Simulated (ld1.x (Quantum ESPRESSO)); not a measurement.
**A TM potential for Tb, from input to tests**

Do these settings give a usable potential? It is generated, then checked for transferability, scattering, ghosts and hardness.

Program: ld1.x (Quantum ESPRESSO) 7.5. Reference atom: PBEsol, scalar-relativistic, spherical and spin-unpolarised. All values are calculated.

## 1. Settings

Typed settings, in words:

- element: terbium (Tb, Z = 65)
- type: norm-conserving Troullier–Martins (Kleinman–Bylander form)
- frozen core: [Xe]
- valence charge: 11
- reference configuration: 4f9 5d0 6s1 6p0 (charge +1)
- partial waves: 6s (bound): rc 3.55 bohr; 6p (bound, empty): rc 3.60 bohr; 5d (bound, empty): rc 2.30 bohr; 4f (bound): rc 1.15 bohr
- local potential: all-electron potential smoothed inside 1.75 bohr (lloc = -1)
- core correction: Bessel-smoothed model core, default radius (core density twice the valence density)

An earlier all-electron run gives the scale for the radii.

All-electron outer shells of the reference configuration (PBEsol, scalar-relativistic, ld1.x):

| shell | level (eV) | outermost node (bohr) | outermost maximum (bohr) |
| --- | --- | --- | --- |
| 5s | -53.95 | 0.64 | 1.18 |
| 5p | -31.27 | 0.69 | 1.35 |
| 4f | -9.43 | – | 0.56 |
| 6s | -8.73 | 1.59 | 3.28 |
| 5d | -6.97 | 0.78 | 2.02 |
| 6p | -5.36 | 1.92 | 4.21 |

## 2. Generating the potential

Tb.in

```
 &input
   title='Tb', zed=65., rel=1, dft='PBESOL', iswitch=3,
   config='[Xe] 4f9 5d0 6s1 6p0',
   nld=4, rlderiv=3.90, eminld=-3.0, emaxld=5.0, deld=0.02
 /
 &inputp
   pseudotype=2, tm=.true., lloc=-1, rcloc=1.75,
   nlcc=.true., new_core_ps=.true.,
   file_pseudopw='Tb.UPF', file_wfcaegen='ae.wfc', file_wfcncgen='nc.wfc', file_beta='beta', file_chi='chi'
 /
4
6S  1  0   1.00   0.00  3.55  3.55  0.0
6P  2  1   0.00   0.00  3.60  3.60  0.0
5D  3  2   0.00   0.00  2.30  2.30  0.0
4F  4  3   9.00   0.00  1.15  1.15  0.0
 &test
   configts(1)='4f9 5d0 6s1 6p0'
 /
```

The run is started by

```console
ld1.x < Tb.in > Tb.out
```

What the program wrote to Tb.out (without the banner and most projector matrices):

```text
     Program LD1 v.7.5
     --------------------------- All-electron run ----------------------------

     Tb
     scalar relativistic calculation

     atomic number is 65.00
     dft =PBESOL   lsd =0 sic =0 latt =0  beta=0.20 tr2=1.0E-14
     Exchange-correlation= PBESOL
                           (   1   4  10   8   0   0   0)
     mesh =1263 r(mesh) =  99.54529 a.u. xmin = -7.00 dx = 0.01250
     1 Ry =  13.60569312 eV, c = 137.03599908

     n l     nl                  e(Ry)          e(Ha)          e(eV)
     1 0     1S 1( 2.00)     -3810.7047     -1905.3524    -51847.2789
     2 0     2S 1( 2.00)      -632.1038      -316.0519     -8600.2108
     2 1     2P 1( 6.00)      -561.7755      -280.8878     -7643.3451
     3 0     3S 1( 2.00)      -140.5412       -70.2706     -1912.1604
     3 1     3P 1( 6.00)      -118.8568       -59.4284     -1617.1287
     4 0     4S 1( 2.00)       -28.1888       -14.0944      -383.5279
     4 1     4P 1( 6.00)       -21.0500       -10.5250      -286.3995
     3 2     3D 1(10.00)       -90.5994       -45.2997     -1232.6682
     5 0     5S 1( 2.00)        -3.9655        -1.9828       -53.9538
     5 1     5P 1( 6.00)        -2.2983        -1.1491       -31.2700
     4 2     4D 1(10.00)       -11.2564        -5.6282      -153.1506
     4 3     4F 1( 9.00)        -0.6934        -0.3467        -9.4344
     5 2     5D 1( 0.00)        -0.5124        -0.2562        -6.9718
     6 0     6S 1( 1.00)        -0.6417        -0.3208        -8.7302
     6 1     6P 1( 0.00)        -0.3940        -0.1970        -5.3608

     final scf error:  4.3E-15 reached in  34 iterations

     Etot =  -23409.575763 Ry,  -11704.787881 Ha, -318503.503968 eV

     Ekin =   25196.103507 Ry,   12598.051754 Ha,  342810.452216 eV
     Encl =  -57190.621173 Ry,  -28595.310586 Ha, -778118.041190 eV
     Eh   =    9088.518872 Ry,    4544.259436 Ha,  123655.598718 eV
     Exc  =    -503.576970 Ry,    -251.788485 Ha,   -6851.513712 eV

     normalization and overlap integrals

     s(1S/1S) =  1.000000  <r> =   0.0215  <r2> =    0.0006  r(max) =   0.0136
     s(2S/2S) =  1.000000  <r> =   0.0915  <r2> =    0.0099  r(max) =   0.0772
     s(2P/2P) =  1.000000  <r> =   0.0809  <r2> =    0.0080  r(max) =   0.0632
     s(3S/3S) =  1.000000  <r> =   0.2395  <r2> =    0.0655  r(max) =   0.2205
     s(3P/3P) =  1.000000  <r> =   0.2382  <r2> =    0.0657  r(max) =   0.2150
     s(4S/4S) =  1.000000  <r> =   0.5416  <r2> =    0.3311  r(max) =   0.5031
     s(4P/4P) =  1.000000  <r> =   0.5738  <r2> =    0.3747  r(max) =   0.5289
     s(3D/3D) =  1.000000  <r> =   0.2166  <r2> =    0.0551  r(max) =   0.1761
     s(5S/5S) =  1.000000  <r> =   1.3261  <r2> =    1.9808  r(max) =   1.1772
     s(5P/5P) =  1.000000  <r> =   1.5688  <r2> =    2.8028  r(max) =   1.3507
     s(4D/4D) =  1.000000  <r> =   0.6240  <r2> =    0.4522  r(max) =   0.5491
     s(4F/4F) =  1.000000  <r> =   0.9021  <r2> =    1.1228  r(max) =   0.5561
     s(5D/5D) =  1.000000  <r> =   2.7891  <r2> =    9.3929  r(max) =   2.0150
     s(6S/6S) =  1.000000  <r> =   3.7510  <r2> =   15.8319  r(max) =   3.2809
     s(6P/6P) =  1.000000  <r> =   4.8445  <r2> =   26.4333  r(max) =   4.2127

     ------------------------ End of All-electron run ------------------------

     --------------------- Generating NC pseudopotential ---------------------

      Generating local potential from pseudized AE potential:
      Matching radius rcloc =   1.7500

      Local pseudo, rcloc= 1.734 Estimated cut-off energy=     8.11 Ry

      Computing core charge for nlcc:

       r > 0.86 : true rho core
      Core charge pseudized with two Bessel functions
      Integrated core pseudo-charge :  30.07

      Wfc   6S  rcut= 3.581  Using Troullier-Martins method

      Wfc   6P  rcut= 3.581  Using Troullier-Martins method

      Wfc   5D  rcut= 2.283  Using Troullier-Martins method

      Wfc   4F  rcut= 1.163  Using Troullier-Martins method

     ------------------- End of pseudopotential generation -------------------

     [... the all-electron block is printed once more ...]


     Computing logarithmic derivative in   3.88406
     Computing logarithmic derivative in   3.88406
     Computing the partial wave expansion
     R is outside the sphere for l=    0 j= 0.00
     R is outside the sphere for l=    1 j= 0.00
     R is outside the sphere for l=    2 j= 0.00
     R is outside the sphere for l=    3 j= 0.00

     ---------------------- Testing the pseudopotential ----------------------

     Tb
     scalar relativistic calculation

     atomic number is 65.00   valence charge is 11.00
     dft =PBESOL   lsd =0 sic =0 latt =0  beta=0.20 tr2=1.0E-14
     mesh =1263 r(mesh) =  99.54529 xmin = -7.00 dx = 0.01250

     n l     nl             e AE (Ry)        e PS (Ry)    De AE-PS (Ry)
     4 3     4F   1( 9.00)       -0.69342       -0.69339       -0.00003
     3 2     5D   1( 0.00)       -0.51242       -0.51242       -0.00000
     1 0     6S   1( 1.00)       -0.64166       -0.64166        0.00000
     2 1     6P   1( 0.00)       -0.39401       -0.39401       -0.00000

     eps = 6.1E-15  iter =  8

     Etot =  -23409.575763 Ry,  -11704.787881 Ha, -318503.503968 eV
     Etotps =  -178.411061 Ry,     -89.205531 Ha,   -2427.406146 eV

     Ekin =     277.990732 Ry,     138.995366 Ha,    3782.256596 eV
     Encl =    -246.906131 Ry,    -123.453065 Ha,   -3359.329047 eV
     Ehrt =      87.983985 Ry,      43.991992 Ha,    1197.083095 eV
     Ecxc =    -113.805182 Ry,     -56.902591 Ha,   -1548.398378 eV
     (Ecc =     -84.954907 Ry,     -42.477453 Ha,   -1155.870394 eV)
     Epseu=    -183.674465 Ry,     -91.837233 Ha,   -2499.018412 eV

     ---------------------- End of pseudopotential test ----------------------
```

Run time: 2.7 s. Hardware: 1 thread of Neoverse-N1, shared host. (Generation and the later configuration tests together.)

Partial waves on a coarse radial grid (AE all-electron, PS pseudo):

```csv
r (bohr),4f AE,4f PS
0.180,0.3253,0.0722
0.360,0.8881,0.6277
0.540,1.0655,1.1687
0.720,1.0023,1.1130
0.900,0.8669,0.8860
1.080,0.7280,0.7281
1.260,0.6059,0.6059
1.440,0.5036,0.5036
1.620,0.4195,0.4195
1.800,0.3507,0.3507
1.980,0.2945,0.2945
2.160,0.2484,0.2484
2.340,0.2104,0.2104
2.520,0.1790,0.1790
2.700,0.1529,0.1529
2.880,0.1311,0.1311
3.060,0.1128,0.1128
3.240,0.0974,0.0974
3.420,0.0843,0.0843
3.600,0.0732,0.0732
3.780,0.0636,0.0636
3.960,0.0554,0.0554
4.140,0.0483,0.0483
4.320,0.0421,0.0421
4.500,0.0367,0.0367
4.680,0.0321,0.0321
```

(Continued in part 2 of 2.)
